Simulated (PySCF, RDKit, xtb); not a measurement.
# CH5SeSi+: from the formula to a structure

Only the formula CH5SeSi+ is given (charge +1). Aim: find the structure of lowest free energy at 298.15 K, then its properties.

The funnel: GFN2-xTB relaxations, single points with a density functional, relaxations at PBE0-D4/def2-SVP, harmonic vibrations (at GFN2-xTB), and a last energy at a higher level. All values are calculated.

2 further runs of the same task are left out: 1 that didn't finish, 1 set aside as unsound or not needed.

### Step 1. Drawing up candidates

All bonding patterns within simple valence rules are listed by program: one Lewis structure each, at most two rings and one unusual centre or charged pair. O–O, O–halogen and N–halogen bonds and N–N–N chains are not drawn. That gives 16 candidates.

c100 [SiH3]C=[SeH+]; c186 C[Si][SeH2+]; c203 C=[SiH][SeH2+]; c294 [SiH2]=C[SeH2+]; c310 C[Si][SeH2+] (triplet); c356 [SiH]C[SeH2+]; c538 C[Se+]=[SiH2]; c569 [SiH2+]C[SeH]; c622 [CH2+][SiH2][SeH]; c751 C=[Se+][SiH3]; c770 [SiH]C[SeH2+] (triplet); c850 C=[SeH][SiH2+]; c878 C[SiH]=[SeH+]; c899 C[SeH]=[SiH+]; c919 [CH+]=[SeH][SiH3]; c952 C1[SiH2][SeH+]1.

Candidates are built by distance geometry, with a force field where one applies, in up to four conformers (letters a to d). 6 starts with atoms placed at random are added, to find patterns that the rules miss.

### Step 2. Search with GFN2-xTB

All 24 starts are relaxed the same way. One of them, c203a (enumerated, embedded by distance geometry and UFF), in full:

File start.xyz:

```xyz
8
c203a
C     -2.900708     0.340760     0.332479
Se     0.003344    -1.201844    -0.557349
Si    -1.271094     0.245246     0.627169
H     -3.519731     1.022268     0.885612
H     -3.382764    -0.293772    -0.438015
H     -0.631550     1.146990     1.586743
H      1.055525    -0.073054    -0.876357
H      0.698334    -1.671037     0.686473
```

On the command line:

```console
$ xtb start.xyz --gfn 2 --opt --chrg 1
```

The log of the run, shortened:

```text
* xtb version 6.7.1
[...]
          :  # basis functions                  29          :
[...]
          :  # electrons                        18          :
[...]
          :  Hamiltonian                  GFN2-xTB          :
[...]
          :  net charge                          1          :
          :  unpaired electrons                  0          :
[...]
   *** convergence criteria satisfied after 14 iterations ***
[...]
   *** GEOMETRY OPTIMIZATION CONVERGED AFTER 13 ITERATIONS ***
[...]
   *** convergence criteria satisfied after 3 iterations ***
[...]
         ::                     SUMMARY                     ::
         :::::::::::::::::::::::::::::::::::::::::::::::::::::
         :: total energy              -9.085315213238 Eh    ::
         :: gradient norm              0.000346384865 Eh/a0 ::
         :: HOMO-LUMO gap              2.626653461497 eV    ::
         ::.................................................::
         :: SCC energy                -9.178785044619 Eh    ::
         :: -> isotropic ES            0.104210233647 Eh    ::
         :: -> anisotropic ES         -0.013515104116 Eh    ::
         :: -> anisotropic XC         -0.018695549126 Eh    ::
         :: -> dispersion             -0.003917435920 Eh    ::
         :: repulsion energy           0.093469831381 Eh    ::
         :: add. restraining           0.000000000000 Eh    ::
         :: total charge               1.000000000000 e     ::
         :::::::::::::::::::::::::::::::::::::::::::::::::::::
[...]
         9        2.0000           -0.5340657             -14.5327 (HOMO)
        10                         -0.4375379             -11.9060 (LUMO)
[...]
          | TOTAL ENERGY               -9.085315213238 Eh   |
          | GRADIENT NORM               0.000346384865 Eh/α |
          | HOMO-LUMO GAP               2.626653461497 eV   |
           -------------------------------------------------
[...]
```

### Step 3. Distinct minima at GFN2-xTB

23 of the 24 relaxations converged; the search merged 3 into others by its test of bonds and energy. 20 distinct structures remain:

| label | start | SMILES after | spin | energy (kcal/mol) | note |
| --- | --- | --- | --- | --- | --- |
| c488 | random | C[SiH]=[SeH+] | singlet | 0.0 |  |
| c878a | drawn | C[SiH]=[SeH+] | singlet | 0.4 |  |
| c538a | drawn | C[Se+]=[SiH2] | singlet | 0.9 |  |
| c952a | drawn | C1[SiH2][SeH+]1 | singlet | 24.9 |  |
| c751a | drawn | C=[Se+][SiH3] | singlet | 27.1 |  |
| c186a | drawn | C[Si][SeH2+] | singlet | 28.3 |  |
| c182 | random | [CH3][SeH][SiH] ‡ | singlet | 29.9 |  |
| c899a | drawn | [CH3][SeH][SiH] ‡ | singlet | 30.2 |  |
| c569a | drawn | [SiH2+]C[SeH] | singlet | 30.8 |  |
| c100a | drawn | [SiH3]C=[SeH+] | singlet | 48.4 |  |
| c869 | random | C=[SiH][SeH2+] | singlet | 49.4 |  |
| c203a | drawn | C=[SiH][SeH2+] | singlet | 50.9 |  |
| c294a | drawn | [SiH2]=C[SeH2+] | singlet | 57.9 |  |
| c356a | drawn | [SiH]C[SeH2+] | singlet | 64.5 |  |
| c791 | random | [SiH]C[SeH2+] | singlet | 66.7 |  |
| c850a | drawn | [CH2][SeH].[SiH2] ‡ | singlet | 68.3 | loosely bound |
| c310a | drawn | C[Si][SeH2+] | triplet | 78.0 |  |
| c919a | drawn | [CH+]=[SeH][SiH3] | singlet | 91.1 |  |
| c834 | random | [CH]1[SiH][SeH]1.[H][H] ‡ | singlet | 91.3 | fell apart |
| c770a | drawn | [CH2][SiH].[SeH2] ‡ | triplet | 93.8 | fell apart |

‡ marks the bonded skeleton alone, with all bonds drawn single: no Lewis structure was assigned that passes a check against the bond lengths.

GFN2-xTB has no spin polarisation, so it can't rank spin states and is rough for open shells.

### Step 4. Single points on the low minima

A choice of the minima (the low ones first, few conformers of a pattern, up to a cap) and the lowest that fell apart get a single point at r2SCAN-D4/def2-SVP on the tight-binding geometry, and one at HF/STO-3G for comparison. Some singlets are also tried as triplets at the same geometry (label ending in t). The first, c488:

File input.py:

```python
from pyscf import gto, dft

molecule = gto.M(
    atom=[
    ('C', (-1.793451, 0.058189, -0.464520)),
    ('Se', (1.316354, -1.537717, 0.083233)),
    ('Si', (-0.058648, 0.189147, 0.235302)),
    ('H', (2.437896, -0.899066, 0.746978)),
    ('H', (-2.008466, 0.871562, -1.160654)),
    ('H', (-1.933335, -0.884268, -0.997426)),
    ('H', (-2.544770, 0.107905, 0.324946)),
    ('H', (0.360980, 1.424738, 0.876700)),
],
    basis='def2-svp',
    verbose=3,
    spin=0,
    charge=1,
    max_memory=3720,
)

calc0 = dft.RKS(molecule, xc='r2scan')
calc0 = calc0.density_fit(auxbasis='def2-universal-jkfit')
calc0.disp = 'd4'
calc0.grids.level = 3
calc0.conv_tol = 1e-09
calc0.max_cycle = 100
calc0.kernel()
if not calc0.converged:
    calc0 = calc0.newton().run(calc0.mo_coeff, calc0.mo_occ)

etot = calc0.e_tot
print('E = %.10f Eh' % etot)
```

On the command line:

```console
$ OMP_NUM_THREADS=2 python input.py
```

The log of the run:

```text
converged SCF energy = -2731.42406555952
E = -2731.4240655595 Eh
```

It took 17 s on 2 threads of Intel Xeon at 2.50GHz (Skylake/Cascade Lake), shared host; peak memory 0.43 GiB.

Relative energies in kcal/mol, each column from its lowest structure that stays in one piece:

| label | SMILES | spin | GFN2-xTB | HF/STO-3G | r2SCAN-D4/def2-SVP |
| --- | --- | --- | --- | --- | --- |
| c488 | C[SiH]=[SeH+] | singlet | 0.0 | 0.0 | 0.0 |
| c878a | C[SiH]=[SeH+] | singlet | 0.4 | 0.2 | 0.4 |
| c538a | C[Se+]=[SiH2] | singlet | 0.9 | 10.8 | 16.0 |
| c952a | C1[SiH2][SeH+]1 | singlet | 24.9 | 21.8 | 19.8 |
| c186a | C[Si][SeH2+] | singlet | 28.3 | 22.5 | 33.8 |
| c751a | C=[Se+][SiH3] | singlet | 27.1 | 32.9 | 34.1 |
| c182 | [CH3][SeH][SiH] ‡ | singlet | 29.9 | 28.7 | 43.8 |
| c488t | C[SiH]=[SeH+] | triplet | – | – | 77.9 |
| c538at | C[Se+]=[SiH2] | triplet | – | – | 79.0 |
| c834 | [CH]1[SiH][SeH]1.[H][H] ‡ | singlet | 91.3 | 160.7 | 110.0 |

‡ marks the bonded skeleton alone, with all bonds drawn single: no Lewis structure was assigned that passes a check against the bond lengths.

[end of part 1 of 4]
